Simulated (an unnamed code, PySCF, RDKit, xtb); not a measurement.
# GeSbH3F2: a search for the lowest isomer, part 2 of 2

Task: start from the formula GeSbH3F2, draw up candidate structures, narrow them down in stages, and characterise the one that lies lowest at 298.15 K.

xtb, the unnamed code and PySCF; isolated molecules. Earlier steps stand in the parts before.

**11. c095a at CCSD(T)/def2-SVP**

The input, input.yaml:

```yaml
crystal:
  periodic: [false, false, false]
  atoms:
    - symbol: F
      position_ang: [-1.761156, -0.636841, -0.174862]
    - symbol: F
      position_ang: [-1.348321, -2.365939, 1.769956]
    - symbol: Ge
      position_ang: [-1.148841, -2.278209, 0.009835]
    - symbol: Sb
      position_ang: [1.448413, -0.954293, 1.160758]
    - symbol: H
      position_ang: [0.862113, 0.271634, 2.181727]
    - symbol: H
      position_ang: [2.865437, -0.112464, 0.707819]
    - symbol: H
      position_ang: [2.204222, -1.833926, 2.408897]
basis:
  gaussian: {orbitals: def2-SVP}
correlation: {method: ccsd_t, frozen_orbitals: {Sb: 4, Ge: 9, F: 1, H: 0}}
```

Command:

```console
$ dft run input.yaml --threads 1 --pin off --max-ram 2610MiB --events-out events.jsonl --progress --plain --runs-dir runs
```

The log of the run (excerpt; [...] marks lines left out):

```text
Warning: RAYON_NUM_THREADS=1 ignored (pool sized by the plan → 1); use --threads N
Functional definition: HF
  name "HF"
[...]
1054 factors; integrals over basis functions are off by at most 7.4e-4 eV
[...]
mean field -68432.75415071 eV, -2514.8573296518 hartree, gradient 2.7e-6 eV, S^2 0.000000; 0 other end points of the search recorded, 0 dependent functions left out
15 core orbitals not correlated: weight in the atoms' cores, before any rotation towards them, 1.000 or more for the frozen orbitals, at most 0.000 for the correlated occupied ones
reference -68432.75415071 eV, -2514.8573296518 hartree; 23, 23 occupied and 63, 63 virtual orbitals, 1054 factors
second order -19.54269644 eV of doubles, -0.00000000 eV of singles
cycle   1  -19.49247990 eV  change    5.0e-2 eV  update   1.3e-1
[...]
cycle  10  -20.21998064 eV  change   -3.0e-5 eV  update   2.0e-5
perturbative correction -0.46284803 eV, -0.0170093514 hartree
Total energy: -68453.43697938 eV, -2515.6174095861 hartree
```

It took 27 s on 1 thread of Intel Xeon Platinum 8259CL at 2.50GHz (Skylake/Cascade Lake), shared host; peak memory 0.48 GiB.

**12. Free energies and the winner**

Energies in kcal/mol from c525a; G adds the thermal terms to the CCSD(T)/def2-SVP + MP2/def2-TZVPP - MP2/def2-SVP energy. The columns left of the relaxed level are at the tight-binding geometries.

| label | SMILES | spin | GFN2-xTB | HF/STO-3G | r2SCAN-D4/def2-SVP | PBE0-D3(BJ)/def2-SVP | HF/def2-SVP | MP2/def2-SVP | CCSD(T)/def2-SVP + MP2/def2-TZVPP - MP2/def2-SVP | G | share at equilibrium | T1 |
| --- | --- | --- | --- | --- | --- | --- | --- | --- | --- | --- | --- | --- |
| c525a | [F][GeH]([F])[SbH2] | singlet | 0.0 | 0.0 | 0.0 | 0.0 | 0.0 | 0.0 | 0.0 | 0.0 | 100.0 % | 0.012 |
| c095a | [F][Ge][F].[SbH3] ‡ | singlet | -9.6 | 32.8 | 13.6 | 16.8 | 18.8 | 19.6 | 17.7 | 14.5 | < 0.1 % | 0.013 |
| c572a | [F][GeH2][SbH][F] | singlet | 0.5 | 7.1 | 16.5 | 17.5 | 17.0 | 18.9 | 16.7 | 16.1 | < 0.1 % | 0.012 |

‡ marks the bonded skeleton alone, with all bonds drawn single: no Lewis structure was assigned that passes a check against the bond lengths.

Lowest found: c525a, `[F][GeH]([F])[SbH2]`, a singlet of point group Cs. Bond lengths: F1–Ge3 1.738 Å, F2–Ge3 1.738 Å, Ge3–Sb4 2.610 Å, Ge3–H5 1.539 Å, Sb4–H6 1.717 Å, Sb4–H7 1.717 Å. Angles: F1–Ge3–F2 104.0°, F1–Ge3–Sb4 107.9°, F2–Ge3–Sb4 107.8°, F1–Ge3–H5 106.3°, F2–Ge3–H5 106.4°, Sb4–Ge3–H5 122.9°, Ge3–Sb4–H6 88.7°, Ge3–Sb4–H7 88.7°, H6–Sb4–H7 90.6°.

```xyz
7

F    -1.2958   -2.0825    0.0423
F    -1.4144   -0.3986    2.2011
Ge   -0.3315   -1.4557    1.3458
Sb    1.5628    0.0094    0.3087
H    -0.0505   -2.6415    2.2857
H     2.4262   -1.4309   -0.0507
H     2.2972    0.0857    1.8591
```

**13. Density, orbitals and dipole (PBE0/def2-TZVPD)**

The input, input.yaml:

```yaml
crystal:
  periodic: [false, false, false]
  atoms:
    - {symbol: F, position_ang: [-1.295811, -2.082522, 0.042346]}
    - {symbol: F, position_ang: [-1.414437, -0.398582, 2.201134]}
    - {symbol: Ge, position_ang: [-0.331479, -1.455700, 1.345822]}
    - {symbol: Sb, position_ang: [1.562810, 0.009351, 0.308721]}
    - {symbol: H, position_ang: [-0.050515, -2.641511, 2.285746]}
    - {symbol: H, position_ang: [2.426233, -1.430909, -0.050671]}
    - {symbol: H, position_ang: [2.297241, 0.085734, 1.859075]}
basis:
  gaussian:
    orbitals: def2-TZVPD
hamiltonian:
  xc: pbe0
output:
  forces: true
  orbitals: {seedname: orbitals}
```

Command:

```console
$ dft run input.yaml --threads 1 --pin off --max-ram 2610MiB --events-out events.jsonl --progress --plain --runs-dir runs
```

The log of the run (excerpt; [...] marks lines left out):

```text
Warning: RAYON_NUM_THREADS=1 ignored (pool sized by the plan → 1); use --threads N
Functional definition: PBE0
  name "PBE0"
[...]
1456 factors; their error is unknown
[...]
mean field -68531.14107924 eV, -2518.4729825863 hartree, gradient 5.1e-5 eV, S^2 0.000000; 0 other end points of the search recorded, 0 dependent functions left out
[...]
reference -68531.14112294 eV, -2518.4729841923 hartree; 38, 38 occupied and 179, 179 virtual orbitals, 1456 factors
Total energy: -68531.14112294 eV, -2518.4729841923 hartree
Atom 0 at    -1.295811    -2.082522     0.042346 Å, force     0.023441     0.017420     0.055630 eV/Å
Atom 1 at    -1.414437    -0.398582     2.201134 Å, force     0.027257    -0.048455    -0.029212 eV/Å
Atom 2 at    -0.331479    -1.455700     1.345822 Å, force    -0.011298     0.006436    -0.004738 eV/Å
Atom 3 at     1.562810     0.009351     0.308721 Å, force     0.109712    -0.052660     0.049498 eV/Å
Atom 4 at    -0.050515    -2.641511     2.285746 Å, force    -0.041755     0.001436    -0.003104 eV/Å
Atom 5 at     2.426233    -1.430909    -0.050671 Å, force    -0.057699     0.083342     0.022384 eV/Å
Atom 6 at     2.297241     0.085734     1.859075 Å, force    -0.049659    -0.007520    -0.090459 eV/Å
Dipole moment:     0.658199     0.051170    -0.004103 e Å
```

It took 18 s on 1 thread of Intel Xeon Platinum 8259CL at 2.50GHz (Skylake/Cascade Lake), shared host; peak memory 0.67 GiB.

**14. Frequencies after a tight-binding relaxation (GFN2-xTB)**

The input, start.xyz:

```xyz
7
c525a
F     -1.295811    -2.082522     0.042346
F     -1.414437    -0.398582     2.201134
Ge    -0.331479    -1.455700     1.345822
Sb     1.562810     0.009351     0.308721
H     -0.050515    -2.641511     2.285746
H      2.426233    -1.430909    -0.050671
H      2.297241     0.085734     1.859075
```

Command:

```console
$ xtb start.xyz --gfn 2 --ohess tight
```

The log of the run (excerpt; [...] marks lines left out):

```text
* xtb version 6.7.1
[...]
          :  # basis functions                  31          :
[...]
          :  # electrons                        26          :
[...]
          :  Hamiltonian                  GFN2-xTB          :
[...]
          :  net charge                          0          :
          :  unpaired electrons                  0          :
[...]
   *** convergence criteria satisfied after 12 iterations ***
[...]
   *** GEOMETRY OPTIMIZATION CONVERGED AFTER 11 ITERATIONS ***
[...]
   *** convergence criteria satisfied after 3 iterations ***
[...]
         ::                     SUMMARY                     ::
         :::::::::::::::::::::::::::::::::::::::::::::::::::::
         :: total energy             -15.245317517180 Eh    ::
         :: gradient norm              0.000137098327 Eh/a0 ::
         :: HOMO-LUMO gap              3.551753075490 eV    ::
         ::.................................................::
         :: SCC energy               -15.261188740782 Eh    ::
         :: -> isotropic ES            0.035218611920 Eh    ::
         :: -> anisotropic ES         -0.000221483485 Eh    ::
         :: -> anisotropic XC         -0.001181315905 Eh    ::
         :: -> dispersion             -0.004334532521 Eh    ::
         :: repulsion energy           0.015871223602 Eh    ::
         :: add. restraining           0.000000000000 Eh    ::
         :: total charge              -0.000000000000 e     ::
         :::::::::::::::::::::::::::::::::::::::::::::::::::::
[...]
        13        2.0000           -0.4085908             -11.1183 (HOMO)
        14                         -0.2780663              -7.5666 (LUMO)
[...]
     #   Z          covCN         q      C6AA      α(0)
     1   9 F        0.713    -0.311    12.458     4.168
     2   9 F        0.713    -0.311    12.457     4.168
     3  32 Ge       3.286     0.338   183.006    25.192
     4  51 Sb       2.817     0.377   357.878    36.019
     5   1 H        0.923     0.036     2.504     2.475
     6   1 H        0.939    -0.065     4.464     3.303
     7   1 H        0.940    -0.064     4.456     3.300
[...]
          | TOTAL ENERGY              -15.245317517180 Eh   |
          | TOTAL ENTHALPY            -15.215382904354 Eh   |
          | TOTAL FREE ENERGY         -15.258529129614 Eh   |
          | GRADIENT NORM               0.000137102921 Eh/α |
[...]
```

**15. Electronic excitations (TD-PBE0/def2-SVPD)**

An in-house driver calls PySCF's response routines at TD-PBE0/def2-SVPD; it has no typed input.

The log of the run:

```text
coarse grid: 33464 points
cycle   1  E = -2516.2243039566  dE = -2.456e+01  |g| = 2.685e+00  |ddm| = 1.395e+01
cycle   2  E = -2514.0906391478  dE =  2.134e+00  |g| = 3.373e+00  |ddm| = 1.333e+01
cycle   3  E = -2517.8314534186  dE = -3.741e+00  |g| = 5.429e-01  |ddm| = 7.597e+00
cycle   4  E = -2517.9335216413  dE = -1.021e-01  |g| = 3.392e-01  |ddm| = 1.555e+00
cycle   5  E = -2517.9643954508  dE = -3.087e-02  |g| = 9.791e-02  |ddm| = 5.691e-01
cycle   6  E = -2517.9661831845  dE = -1.788e-03  |g| = 3.166e-02  |ddm| = 1.120e-01
cycle   7  E = -2517.9663387712  dE = -1.556e-04  |g| = 1.503e-02  |ddm| = 4.197e-02
cycle   8  E = -2517.9663770799  dE = -3.831e-05  |g| = 2.053e-03  |ddm| = 1.673e-02
cycle   9  E = -2517.9663782478  dE = -1.168e-06  |g| = 4.005e-04  |ddm| = 3.434e-03
final grid: 66408 points
cycle  10  E = -2517.9663301359  dE = -7.861e-08  |g| = 4.218e-04  |ddm| = 2.165e-03
cycle  11  E = -2517.9663301261  dE =  9.776e-09  |g| = 4.943e-04  |ddm| = 1.414e-03
cycle  12  E = -2517.9663301990  dE = -7.294e-08  |g| = 6.783e-05  |ddm| = 7.354e-04
cycle  13  E = -2517.9663301999  dE = -8.886e-10  |g| = 1.883e-05  |ddm| = 7.873e-05
converged SCF energy = -2517.9663301999

Static polarisability (au): isotropic 75.787, principal 65.631 66.514 95.216

Singlet excitations
state   eV       nm        f      main configurations
  1   5.8741    211.1   0.01111   H->L+1 0.97
  2   5.9305    209.1   0.21499   H->L 0.82, H-1->L 0.12
  3   6.4514    192.2   0.05458   H->L+2 0.96
  4   6.7122    184.7   0.01118   H->L+3 0.87, H-1->L+1 0.11
  5   6.7804    182.9   0.12245   H-1->L 0.61, H->L+4 0.28
  6   7.1608    173.1   0.05013   H-1->L+1 0.57, H-2->L 0.31
  7   7.1987    172.2   0.33290   H->L+4 0.63, H-1->L 0.16
  8   7.6411    162.3   0.24708   H-1->L+2 0.85

Triplet excitations (Tamm-Dancoff, eV): 4.5368 5.1021 5.7031
```

The roots found:

| excited state | energy (eV) | strength |
| --- | --- | --- |
| 1 | 5.874 | 0.0111 |
| 2 | 5.931 | 0.2150 |
| 3 | 6.451 | 0.0546 |
| 4 | 6.712 | 0.0112 |
| 5 | 6.780 | 0.1225 |
| 6 | 7.161 | 0.0501 |
| 7 | 7.199 | 0.3329 |
| 8 | 7.641 | 0.2471 |

**16. The cation at the same geometry (PBE0/def2-TZVPD)**

input.yaml, as its differences from that of step 13:

```diff
@@ -11,8 +11,5 @@
 basis:
-  gaussian:
-    orbitals: def2-TZVPD
-hamiltonian:
-  xc: pbe0
-output:
-  forces: true
-  orbitals: {seedname: orbitals}
+  gaussian: {orbitals: def2-TZVPD}
+magnetization: {spin_polarized: true, initial_magnetization: 1}
+total_charge: 1
+hamiltonian: {xc: pbe0}
```

Command:

```console
$ dft run input.yaml --threads 1 --pin off --max-ram 2610MiB --events-out events.jsonl --progress --plain --runs-dir runs
```

The log of the run:

```text
Warning: RAYON_NUM_THREADS=1 ignored (pool sized by the plan → 1); use --threads N
Functional definition: PBE0
  name "PBE0"
  parameter a = 0.25
  parameter kappa = 0.804
  parameter beta = 0.06672455060314922
  exchange = (1 - a)*pbe_x(kappa = kappa, mu = beta*pi^2/3) + a*exact_x
  correlation = pbe_c(beta = beta)
1456 factors; their error is unknown
mean field evaluation 1: about -68507.2519 eV, gradient 6.6e1 eV
mean field evaluation 2: about -68217.9135 eV, gradient 2.3e2 eV
mean field evaluation 4: about -68520.1559 eV, gradient 1.2e1 eV
mean field evaluation 8: about -68520.7635 eV, gradient 3.2e-1 eV
mean field evaluation 16: about -68521.1678 eV, gradient 3.9e-3 eV
mean field -68521.16779973 eV, -2518.1064713244 hartree, gradient 1.8e-5 eV, S^2 0.758264; 2 other end points of the search recorded, 0 dependent functions left out
reference -68521.16784560 eV, -2518.1064730102 hartree; 38, 37 occupied and 179, 180 virtual orbitals, 1456 factors
Total energy: -68521.16784560 eV, -2518.1064730102 hartree
```

Wall time 29 s (1 thread of Intel Xeon Platinum 8259CL at 2.50GHz (Skylake/Cascade Lake), shared host); peak memory 0.8 GiB.

Difference from the parent: 9.97 eV.

**17. The anion at the same geometry (PBE0/def2-TZVPD)**

input.yaml, as its differences from that of step 16:

```diff
@@ -1 +1,4 @@
+basis:
+  gaussian:
+    orbitals: def2-TZVPD
 crystal:
@@ -10,6 +13,9 @@
     - {symbol: H, position_ang: [2.297241, 0.085734, 1.859075]}
-basis:
-  gaussian: {orbitals: def2-TZVPD}
-magnetization: {spin_polarized: true, initial_magnetization: 1}
-total_charge: 1
-hamiltonian: {xc: pbe0}
+total_charge: -1
+magnetization:
+  spin_polarized: true
+  initial_magnetization: 1
+hamiltonian:
+  xc: {name: PBE0}
+scf:
+  lower_state_search: off
```

Command:

```console
$ dft run input.yaml --threads 1 --pin off --max-ram 2610MiB --events-out events.jsonl --progress --plain --runs-dir runs
```

The log of the run (excerpt; [...] marks lines left out):

```text
Warning: RAYON_NUM_THREADS=1 ignored (pool sized by the plan → 1); use --threads N
Functional definition: PBE0
  name "PBE0"
[...]
1456 factors; their error is unknown
[...]
mean field -68530.92757212 eV, -2518.4651363443 hartree, gradient 4.5e-6 eV, S^2 0.754795; 0 other end points of the search recorded, 0 dependent functions left out
reference -68530.92762069 eV, -2518.4651381293 hartree; 39, 38 occupied and 178, 179 virtual orbitals, 1456 factors
Total energy: -68530.92762069 eV, -2518.4651381293 hartree
Checks for a lower state left out: stability, starts, cluster_reference, orbital_swaps, neighbouring_geometries, increment
```

Run time: 22 s. Hardware: 1 thread of Intel Xeon Platinum 8259CL at 2.50GHz (Skylake/Cascade Lake), shared host; peak memory 0.7 GiB.

Parent less the species with the added electron: -0.21 eV. The extra electron isn't bound at this geometry, so the number measures the basis, not the molecule.

**18. The triplet at the same geometry (PBE0/def2-TZVPD)**

The input, input.yaml:

```yaml
crystal:
  periodic: [false, false, false]
  atoms:
    - symbol: F
      position_ang: [-1.295811, -2.082522, 0.042346]
    - symbol: F
      position_ang: [-1.414437, -0.398582, 2.201134]
    - symbol: Ge
      position_ang: [-0.331479, -1.455700, 1.345822]
    - symbol: Sb
      position_ang: [1.562810, 0.009351, 0.308721]
    - symbol: H
      position_ang: [-0.050515, -2.641511, 2.285746]
    - symbol: H
      position_ang: [2.426233, -1.430909, -0.050671]
    - symbol: H
      position_ang: [2.297241, 0.085734, 1.859075]
basis:
  gaussian:
    orbitals: def2-TZVPD
hamiltonian:
  xc: pbe0
magnetization:
  spin_polarized: true
  initial_magnetization: 2
```

Command:

```console
$ dft run input.yaml --threads 1 --pin off --max-ram 2610MiB --events-out events.jsonl --progress --plain --runs-dir runs
```

The log of the run:

```text
Warning: RAYON_NUM_THREADS=1 ignored (pool sized by the plan → 1); use --threads N
Functional definition: PBE0
  name "PBE0"
  parameter a = 0.25
  parameter kappa = 0.804
  parameter beta = 0.06672455060314922
  exchange = (1 - a)*pbe_x(kappa = kappa, mu = beta*pi^2/3) + a*exact_x
  correlation = pbe_c(beta = beta)
1456 factors; their error is unknown
mean field evaluation 1: about -68521.7691 eV, gradient 3.7e1 eV
mean field evaluation 2: about -68502.0116 eV, gradient 8.4e1 eV
mean field evaluation 4: about -68526.1879 eV, gradient 3.3e0 eV
mean field evaluation 8: about -68526.2329 eV, gradient 2.5e-1 eV
mean field evaluation 16: about -68526.6371 eV, gradient 2.4e-3 eV
mean field evaluation 32: about -68526.1791 eV, gradient 3.4e0 eV
mean field -68526.63712724 eV, -2518.3074654032 hartree, gradient 1.1e-5 eV, S^2 2.006883; 4 other end points of the search recorded, 0 dependent functions left out
reference -68526.63717453 eV, -2518.3074671410 hartree; 39, 37 occupied and 178, 180 virtual orbitals, 1456 factors
Total energy: -68526.63717453 eV, -2518.3074671410 hartree
```

Wall time 36 s (1 thread of Intel Xeon Platinum 8259CL at 2.50GHz (Skylake/Cascade Lake), shared host); peak memory 0.81 GiB.

It lies 4.50 eV above the singlet.

**19. Outcome**

What follows sums up all 2 parts.

```
                                                       quantity                                                                     value
                                         lowest structure found                                          [F][GeH]([F])[SbH2], singlet, Cs
                                                  next finalist                   [F][Ge][F].[SbH3] ‡, singlet, 14.5 kcal/mol higher in G
                      share at equilibrium, among the finalists                                                                   100.0 %
                                                         funnel  22 starts, 19 minima at GFN2-xTB, 12 screening runs, 4 relaxed, 3 ranked
harmonic wavenumbers, lowest and highest (PBE0-D3(BJ)/def2-SVP)                                                          80 and 2158 cm⁻¹
                            rotational constants, same geometry                                             0.1719, 0.03371, 0.03061 cm⁻¹
                                dipole moment (PBE0/def2-TZVPD)                                                                    3.17 D
                                  HOMO energy (PBE0/def2-TZVPD)                                                                  -7.99 eV
                                  LUMO energy (PBE0/def2-TZVPD)                                                                  -1.34 eV
                                HOMO–LUMO gap (PBE0/def2-TZVPD)                                                                   6.64 eV
                          lowest excitation (TD-PBE0/def2-SVPD)                                                       5.87 eV (f = 0.011)
                   strongest of the states computed, same level                                                       7.20 eV (f = 0.333)
            lowest triplet excitation, same level, Tamm-Dancoff                                                                   4.54 eV
                                     vertical ionisation energy                                                                   9.97 eV
                                     vertical electron affinity                        -0.21 eV (unbound: the value depends on the basis)
                                  vertical triplet less singlet                                                                  +4.50 eV
```

In words: The search ends on `[F][GeH]([F])[SbH2]`. Among the finalists first place is clear (14.5 kcal/mol); structures outside the list aren't covered. HF/STO-3G, r2SCAN-D4/def2-SVP, PBE0-D3(BJ)/def2-SVP, HF/def2-SVP and MP2/def2-SVP already put its bonding pattern lowest among the structures in one piece; GFN2-xTB favours the singlet [F][Ge][F].[SbH3] ‡. Spin-orbit coupling, which matters for elements this heavy, is left out. Lowest found is not proven lowest: the search is finite, and each finalist counts with one conformer. Patterns outside the rules of the enumeration were met only by chance. The lowest isomer need not be the one that is made and kept in a bottle, which depends on barriers.

‡ marks the bonded skeleton alone, with all bonds drawn single: no Lewis structure was assigned that passes a check against the bond lengths.
